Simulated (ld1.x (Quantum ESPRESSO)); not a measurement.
# Pseudopotential generation for In: PAW, PBE, part 2 of 2

Aim: build the potential from the settings below, then test how well it stands in for the atom: other configurations, scattering, ghost states and the plane-wave cutoff that it needs.

ld1.x (Quantum ESPRESSO) 7.5; PBE, scalar-relativistic. Step numbers count through all parts.

### Step 3. Testing the new file in other configurations

In.test.in reads:

```
 &input
   title='In', zed=49., rel=1, dft='PBE', iswitch=2,
   config='[Kr] 4d10 5s2 5p1'
 /
 &test
   file_pseudo='In.UPF', nconf=8,
   configts(1)='4s2 4p6 4d10 5s2 5p1',
   configts(2)='4s2 4p6 4d10 5s2 5p0',
   configts(3)='4s2 4p6 4d10 5s1 5p0',
   configts(4)='4s2 4p6 4d10 5s0 5p0',
   configts(5)='4s2 4p6 4d10 5s2 5p1.3',
   configts(6)='4s2 4p6 4d9 5s0 5p0',
   configts(7)='4s2 4p6 4d9 5s2 5p1',
   configts(8)='4s2 4p6 4d10 5s1 5p2'
 /
```

Started as:

```console
$ ld1.x < In.test.in > In.test.out
```

In.test.out, the pseudopotential blocks:

```text
     ---------------------- Testing the pseudopotential ----------------------

     In
     scalar relativistic calculation

     atomic number is 49.00   valence charge is 21.00
     dft =SLA  PW   PBX  PBC   lsd =0 sic =0 latt =0  beta=0.20 tr2=1.0E-14
     mesh =1241 r(mesh) = 100.30140 xmin = -7.00 dx = 0.01250

     n l     nl             e AE (Ry)        e PS (Ry)    De AE-PS (Ry)
     1 0     4S   1( 2.00)       -8.79479       -8.79468       -0.00011
     2 1     4P   1( 6.00)       -5.74245       -5.74231       -0.00014
     3 2     4D   1(10.00)       -1.36879       -1.36871       -0.00008
     2 0     5S   1( 2.00)       -0.60349       -0.60347       -0.00002
     3 1     5P   1( 1.00)       -0.18511       -0.18510       -0.00000

     eps = 8.7E-15  iter =  9

     Etot =  -11763.278081 Ry,   -5881.639040 Ha, -160047.551690 eV
     Etotps =  -658.185387 Ry,    -329.092693 Ha,   -8955.068390 eV

     Ekin =     500.035972 Ry,     250.017986 Ha,    6803.335989 eV
     Encl =   -1163.527000 Ry,    -581.763500 Ha,  -15830.591303 eV
     Ehrt =     324.303774 Ry,     162.151887 Ha,    4412.377634 eV
     Ecxc =    -318.998133 Ry,    -159.499067 Ha,   -4340.190709 eV
     (Ecc =     -93.943498 Ry,     -46.971749 Ha,   -1278.166406 eV)

     ---------------------- End of pseudopotential test ----------------------

     ---------------------- Testing the pseudopotential ----------------------

     In
     scalar relativistic calculation

     atomic number is 49.00   valence charge is 21.00
     dft =SLA  PW   PBX  PBC   lsd =0 sic =0 latt =0  beta=0.20 tr2=1.0E-14
     mesh =1241 r(mesh) = 100.30140 xmin = -7.00 dx = 0.01250

     n l     nl             e AE (Ry)        e PS (Ry)    De AE-PS (Ry)
     1 0     4S   1( 2.00)       -9.34337       -9.34358        0.00021
     2 1     4P   1( 6.00)       -6.29136       -6.29154        0.00018
     3 2     4D   1(10.00)       -1.91631       -1.91629       -0.00003
     2 0     5S   1( 2.00)       -1.09694       -1.09694       -0.00001
     3 1     5P   1( 0.00)       -0.61969       -0.61960       -0.00009

     eps = 1.9E-15  iter =  8

     Etot =  -11762.883901 Ry,   -5881.441951 Ha, -160042.188603 eV
     Etotps =  -657.791130 Ry,    -328.895565 Ha,   -8949.704252 eV
     dEtot_ae =       0.394180 Ry
     dEtot_ps =       0.394257 Ry,   Delta E=      -0.000077 Ry

     Ekin =     499.557995 Ry,     249.778998 Ha,    6796.832781 eV
     Encl =   -1151.830292 Ry,    -575.915146 Ha,  -15671.449489 eV
     Ehrt =     313.136449 Ry,     156.568224 Ha,    4260.438431 eV
     Ecxc =    -318.655282 Ry,    -159.327641 Ha,   -4335.525975 eV
     (Ecc =     -93.943498 Ry,     -46.971749 Ha,   -1278.166406 eV)

     ---------------------- End of pseudopotential test ----------------------

     ---------------------- Testing the pseudopotential ----------------------

     In
     scalar relativistic calculation

     atomic number is 49.00   valence charge is 21.00
     dft =SLA  PW   PBX  PBC   lsd =0 sic =0 latt =0  beta=0.20 tr2=1.0E-14
     mesh =1241 r(mesh) = 100.30140 xmin = -7.00 dx = 0.01250

     n l     nl             e AE (Ry)        e PS (Ry)    De AE-PS (Ry)
     1 0     4S   1( 2.00)      -10.12208      -10.12219        0.00011
     2 1     4P   1( 6.00)       -7.06995       -7.07006        0.00010
     3 2     4D   1(10.00)       -2.68486       -2.68484       -0.00002
     2 0     5S   1( 1.00)       -1.73982       -1.73982        0.00000
     3 1     5P   1( 0.00)       -1.19185       -1.19177       -0.00008

     eps = 8.6E-15  iter =  8

     Etot =  -11761.470178 Ry,   -5880.735089 Ha, -160022.953921 eV
     Etotps =  -656.377164 Ry,    -328.188582 Ha,   -8930.466270 eV
     dEtot_ae =       1.807903 Ry
     dEtot_ps =       1.808222 Ry,   Delta E=      -0.000320 Ry

     Ekin =     498.135696 Ry,     249.067848 Ha,    6777.481412 eV
     Encl =   -1134.491399 Ry,    -567.245700 Ha,  -15435.541832 eV
     Ehrt =     298.098029 Ry,     149.049014 Ha,    4055.830299 eV
     Ecxc =    -318.119489 Ry,    -159.059745 Ha,   -4328.236150 eV
     (Ecc =     -93.943498 Ry,     -46.971749 Ha,   -1278.166406 eV)

     ---------------------- End of pseudopotential test ----------------------

     ---------------------- Testing the pseudopotential ----------------------

     In
     scalar relativistic calculation

     atomic number is 49.00   valence charge is 21.00
     dft =SLA  PW   PBX  PBC   lsd =0 sic =0 latt =0  beta=0.20 tr2=1.0E-14
     mesh =1241 r(mesh) = 100.30140 xmin = -7.00 dx = 0.01250

     n l     nl             e AE (Ry)        e PS (Ry)    De AE-PS (Ry)
     1 0     4S   1( 2.00)      -10.97255      -10.97254       -0.00001
     2 1     4P   1( 6.00)       -7.91933       -7.91932       -0.00000
     3 2     4D   1(10.00)       -3.51966       -3.51964       -0.00002
     2 0     5S   1( 0.00)       -2.43012       -2.43014        0.00002
     3 1     5P   1( 0.00)       -1.81351       -1.81354        0.00003

     eps = 3.3E-15  iter = 12

     Etot =  -11759.388675 Ry,   -5879.694338 Ha, -159994.633626 eV
     Etotps =  -654.295291 Ry,    -327.147645 Ha,   -8902.140936 eV
     dEtot_ae =       3.889406 Ry
     dEtot_ps =       3.890096 Ry,   Delta E=      -0.000690 Ry

     Ekin =     495.995283 Ry,     247.997642 Ha,    6748.359614 eV
     Encl =   -1115.181734 Ry,    -557.590867 Ha,  -15172.820447 eV
     Ehrt =     282.450376 Ry,     141.225188 Ha,    3842.933144 eV
     Ecxc =    -317.559216 Ry,    -158.779608 Ha,   -4320.613246 eV
     (Ecc =     -93.943498 Ry,     -46.971749 Ha,   -1278.166406 eV)

     ---------------------- End of pseudopotential test ----------------------

     ---------------------- Testing the pseudopotential ----------------------

     In
     scalar relativistic calculation

     atomic number is 49.00   valence charge is 21.00
     dft =SLA  PW   PBX  PBC   lsd =0 sic =0 latt =0  beta=0.20 tr2=1.0E-14
     mesh =1241 r(mesh) = 100.30140 xmin = -7.00 dx = 0.01250

     n l     nl             e AE (Ry)        e PS (Ry)    De AE-PS (Ry)
     1 0     4S   1( 2.00)       -8.66355       -8.66338       -0.00016
     2 1     4P   1( 6.00)       -5.61114       -5.61095       -0.00019
     3 2     4D   1(10.00)       -1.23747       -1.23738       -0.00009
     2 0     5S   1( 2.00)       -0.48053       -0.48050       -0.00003
     3 1     5P   1( 1.30)       -0.07809       -0.07809        0.00000

     eps = 2.9E-15  iter = 11

     Etot =  -11763.317192 Ry,   -5881.658596 Ha, -160048.083822 eV
     Etotps =  -658.224500 Ry,    -329.112250 Ha,   -8955.600559 eV
     dEtot_ae =      -0.039111 Ry
     dEtot_ps =      -0.039114 Ry,   Delta E=       0.000003 Ry

     Ekin =     500.081701 Ry,     250.040850 Ha,    6803.958160 eV
     Encl =   -1166.289183 Ry,    -583.144591 Ha,  -15868.172714 eV
     Ehrt =     327.060571 Ry,     163.530285 Ha,    4449.885761 eV
     Ecxc =    -319.077590 Ry,    -159.538795 Ha,   -4341.271766 eV
     (Ecc =     -93.943498 Ry,     -46.971749 Ha,   -1278.166406 eV)

     ---------------------- End of pseudopotential test ----------------------

     ---------------------- Testing the pseudopotential ----------------------

     In
     scalar relativistic calculation

     atomic number is 49.00   valence charge is 21.00
     dft =SLA  PW   PBX  PBC   lsd =0 sic =0 latt =0  beta=0.20 tr2=1.0E-14
     mesh =1241 r(mesh) = 100.30140 xmin = -7.00 dx = 0.01250

     n l     nl             e AE (Ry)        e PS (Ry)    De AE-PS (Ry)
     1 0     4S   1( 2.00)      -12.33645      -12.33631       -0.00014
     2 1     4P   1( 6.00)       -9.26101       -9.26082       -0.00019
     3 2     4D   1( 9.00)       -4.78572       -4.78572       -0.00000
     2 0     5S   1( 0.00)       -3.32822       -3.32820       -0.00003
     3 1     5P   1( 0.00)       -2.61880       -2.61976        0.00096

     eps = 1.9E-15  iter = 12

     Etot =  -11755.244168 Ry,   -5877.622084 Ha, -159938.244736 eV
     Etotps =  -650.150104 Ry,    -325.075052 Ha,   -8845.742797 eV
     dEtot_ae =       8.033913 Ry
     dEtot_ps =       8.035283 Ry,   Delta E=      -0.001370 Ry

     Ekin =     491.277846 Ry,     245.638923 Ha,    6684.175615 eV
     Encl =   -1084.535608 Ry,    -542.267804 Ha,  -14755.858658 eV
     Ehrt =     259.219125 Ry,     129.609562 Ha,    3526.855866 eV
     Ecxc =    -316.111468 Ry,    -158.055734 Ha,   -4300.915620 eV
     (Ecc =     -93.943498 Ry,     -46.971749 Ha,   -1278.166406 eV)

     ---------------------- End of pseudopotential test ----------------------

     ---------------------- Testing the pseudopotential ----------------------

     In
     scalar relativistic calculation

     atomic number is 49.00   valence charge is 21.00
     dft =SLA  PW   PBX  PBC   lsd =0 sic =0 latt =0  beta=0.20 tr2=1.0E-14
     mesh =1241 r(mesh) = 100.30140 xmin = -7.00 dx = 0.01250

     n l     nl             e AE (Ry)        e PS (Ry)    De AE-PS (Ry)
     1 0     4S   1( 2.00)       -9.86194       -9.86065       -0.00129
     2 1     4P   1( 6.00)       -6.79141       -6.79003       -0.00137
     3 2     4D   1( 9.00)       -2.35305       -2.35240       -0.00065
     2 0     5S   1( 2.00)       -1.27855       -1.27824       -0.00030
     3 1     5P   1( 1.00)       -0.74467       -0.74500        0.00033

     eps = 6.0E-15  iter = 15

     Etot =  -11761.432155 Ry,   -5880.716077 Ha, -160022.436583 eV
     Etotps =  -656.339466 Ry,    -328.169733 Ha,   -8929.953363 eV
     dEtot_ae =       1.845926 Ry
     dEtot_ps =       1.845920 Ry,   Delta E=       0.000006 Ry

     Ekin =     497.967266 Ry,     248.983633 Ha,    6775.189806 eV
     Encl =   -1140.741270 Ry,    -570.370635 Ha,  -15520.575657 eV
     Ehrt =     304.292726 Ry,     152.146363 Ha,    4140.113445 eV
     Ecxc =    -317.858188 Ry,    -158.929094 Ha,   -4324.680957 eV
     (Ecc =     -93.943498 Ry,     -46.971749 Ha,   -1278.166406 eV)

     ---------------------- End of pseudopotential test ----------------------

     ---------------------- Testing the pseudopotential ----------------------

     In
     scalar relativistic calculation

     atomic number is 49.00   valence charge is 21.00
     dft =SLA  PW   PBX  PBC   lsd =0 sic =0 latt =0  beta=0.20 tr2=1.0E-14
     mesh =1241 r(mesh) = 100.30140 xmin = -7.00 dx = 0.01250

     n l     nl             e AE (Ry)        e PS (Ry)    De AE-PS (Ry)
     1 0     4S   1( 2.00)       -8.91845       -8.91740       -0.00105
     2 1     4P   1( 6.00)       -5.86606       -5.86497       -0.00109
     3 2     4D   1(10.00)       -1.48767       -1.48719       -0.00048
     2 0     5S   1( 1.00)       -0.67620       -0.67599       -0.00021
     3 1     5P   1( 2.00)       -0.23658       -0.23661        0.00003

     eps = 4.7E-15  iter =  9

     Etot =  -11762.848787 Ry,   -5881.424393 Ha, -160041.710847 eV
     Etotps =  -657.756171 Ry,    -328.878085 Ha,   -8949.228608 eV
     dEtot_ae =       0.429294 Ry
     dEtot_ps =       0.429216 Ry,   Delta E=       0.000078 Ry

     Ekin =     499.747538 Ry,     249.873769 Ha,    6799.411643 eV
     Encl =   -1160.529900 Ry,    -580.264950 Ha,  -15789.813681 eV
     Ehrt =     321.910043 Ry,     160.955021 Ha,    4379.809252 eV
     Ecxc =    -318.883851 Ry,    -159.441926 Ha,   -4338.635823 eV
     (Ecc =     -93.943498 Ry,     -46.971749 Ha,   -1278.166406 eV)

     ---------------------- End of pseudopotential test ----------------------
```

The tests as a table, with energies relative to 4s2 4p6 4d10 5s2 5p1.

| valence configuration | charge | ΔE all-electron (eV) | error AE − PS (meV) |
| --- | --- | --- | --- |
| 4s2 4p6 4d10 5s2 5p0 | +1 | 5.363 | -1.0 |
| 4s2 4p6 4d10 5s1 5p0 | +2 | 24.598 | -4.4 |
| 4s2 4p6 4d10 5s0 5p0 | +3 | 52.918 | -9.4 |
| 4s2 4p6 4d10 5s2 5p1.3 | -0.3 | -0.532 | 0.0 |
| 4s2 4p6 4d9 5s0 5p0 | +4 | 109.307 | -19 |
| 4s2 4p6 4d9 5s2 5p1 | +1 | 25.115 | +0.1 |
| 4s2 4p6 4d10 5s1 5p2 | 0 | 5.841 | +1.1 |

### Step 4. Scattering by logarithmic derivatives

Taken from the files of the generation run. The phase is arctan(r·u′/u) with u = r·R, unwrapped, with energies in Ry. A pole is an energy at which the radial function vanishes at the test radius. The pseudo phase is shifted by a multiple of π to meet the all-electron one at the reference energy. Levels narrower than the energy grid can be missing from the poles. The last column is the largest difference on the grid between −1 and +1 Ry.

| channel | radius (bohr) | reference (Ry) | poles AE | poles PS | window around the reference with phases within 0.05 rad (Ry) | largest difference near zero (rad) |
| --- | --- | --- | --- | --- | --- | --- |
| s | 1.76 | -0.60 | -8.59 | -8.59 | the whole range | 0.000 |
| p | 1.76 | -0.19 | -5.36 | -5.36 | the whole range | 0.001 |
| d | 1.76 | -1.37 | -0.34 | -0.34 | the whole range | 0.000 |

Phases (rad) along the scan:

```csv
E (Ry),p AE,p PS,s AE,s PS
-11.00,1.374,1.373,1.349,1.349
-10.52,1.367,1.366,1.332,1.332
-10.04,1.359,1.358,1.303,1.303
-9.56,1.349,1.349,1.236,1.236
-9.08,1.337,1.337,0.700,0.700
-8.60,1.323,1.322,-1.567,-1.567
-8.12,1.303,1.302,-1.692,-1.692
-7.64,1.274,1.274,-1.734,-1.734
-7.16,1.226,1.225,-1.758,-1.758
-6.68,1.114,1.113,-1.777,-1.777
-6.20,0.551,0.549,-1.794,-1.794
-5.72,-1.334,-1.334,-1.811,-1.811
-5.24,-1.606,-1.606,-1.828,-1.828
-4.76,-1.689,-1.689,-1.847,-1.847
-4.28,-1.734,-1.734,-1.869,-1.869
-3.80,-1.766,-1.766,-1.893,-1.893
-3.32,-1.793,-1.793,-1.922,-1.922
-2.84,-1.819,-1.819,-1.958,-1.958
-2.36,-1.845,-1.846,-2.003,-2.003
-1.88,-1.875,-1.875,-2.061,-2.061
-1.40,-1.908,-1.908,-2.140,-2.140
-0.92,-1.948,-1.948,-2.253,-2.253
-0.44,-1.997,-1.997,-2.420,-2.420
0.04,-2.062,-2.062,-2.677,-2.677
0.52,-2.149,-2.149,-3.052,-3.052
1.00,-2.273,-2.274,-3.488,-3.488
1.48,-2.460,-2.463,-3.852,-3.852
1.96,-2.745,-2.753,-4.099,-4.099
2.44,-3.145,-3.160,-4.260,-4.260
2.92,-3.573,-3.593,-4.368,-4.368
3.40,-3.907,-3.927,-4.445,-4.445
3.88,-4.129,-4.147,-4.502,-4.502
4.36,-4.275,-4.291,-4.546,-4.546
4.84,-4.374,-4.390,-4.582,-4.582
```

### Step 5. Cutoff and ghost test in a Bessel basis

This step uses the generator's waves and projectors in a separate script. Basis: spherical Bessel functions vanishing at 20 bohr, q² up to the cutoff; potential fixed at the reference.

All-electron valence levels (Ry): 4s -8.7948, 5s -0.6035, 4p -5.7424, 5p -0.1851, 4d -1.3688. The lowest levels of each channel (Ry) by cutoff; the last column sums, over occupied levels, occupation times the distance from the level at 400 Ry. A positive value at high cutoff is not a bound level.

```csv
cutoff (Ry),s #1,s #2,p #1,p #2,d #1,f #1,Σ f·Δε (mRy)
8,-7.3415,-0.4205,-4.4725,-0.0820,0.0214,0.0989,24898.7
21,-8.6945,-0.5855,-5.6904,-0.1343,-0.4585,0.0989,9704.0
40,-8.7937,-0.6022,-5.7415,-0.1681,-1.1920,0.0989,1797.0
70,-8.7946,-0.6035,-5.7424,-0.1846,-1.3670,0.0989,21.4
90,-8.7948,-0.6035,-5.7424,-0.1850,-1.3680,0.0989,9.1
110,-8.7948,-0.6035,-5.7425,-0.1851,-1.3685,0.0989,4.6
160,-8.7949,-0.6036,-5.7425,-0.1851,-1.3688,0.0989,0.9
200,-8.7949,-0.6036,-5.7425,-0.1851,-1.3689,0.0989,0.3
400,-8.7949,-0.6036,-5.7425,-0.1851,-1.3689,0.0989,0.0
```

The sum stays within 10 mRy from 90 Ry and within 1 mRy from 160 Ry. The sum leaves out empty levels, which can need more. Ghost test: no level below the all-electron spectrum of its channel (s, p, d, f tested).

### Step 6. Summary of results

The summary covers parts 1 to 2.

| quantity | value |
| --- | --- |
| cutoffs for 10 and 1 mRy, occupied levels | 90 Ry and 160 Ry |
| bound ghosts | none found |
| largest test error (AE − PS) | -19 meV, for 4s2 4p6 4d9 5s0 5p0 |
| largest phase difference near zero energy, channels read | 0.001 rad |
| lowest eigenvalue of the overlap (Bessel basis) | 0.084 (p) |

By total energies transferability is good: the largest error is 19 meV on 109.3 eV, for 4s2 4p6 4d9 5s0 5p0. The potential is hard: the looser tolerance needs 90 Ry. The slowest occupied level is 4d: taken alone it needs 80 Ry to come within 1 mRy, against 55 Ry for 5p. It is free of bound ghosts as far as tested. Near zero energy the phases of the channels with partial waves agree within 0.001 rad. All of this concerns the isolated atom, not yet a solid.

The run behind this took 2.1 s of wall time on one thread of Arm Neoverse V1. The machine was shared, so the time is rough.
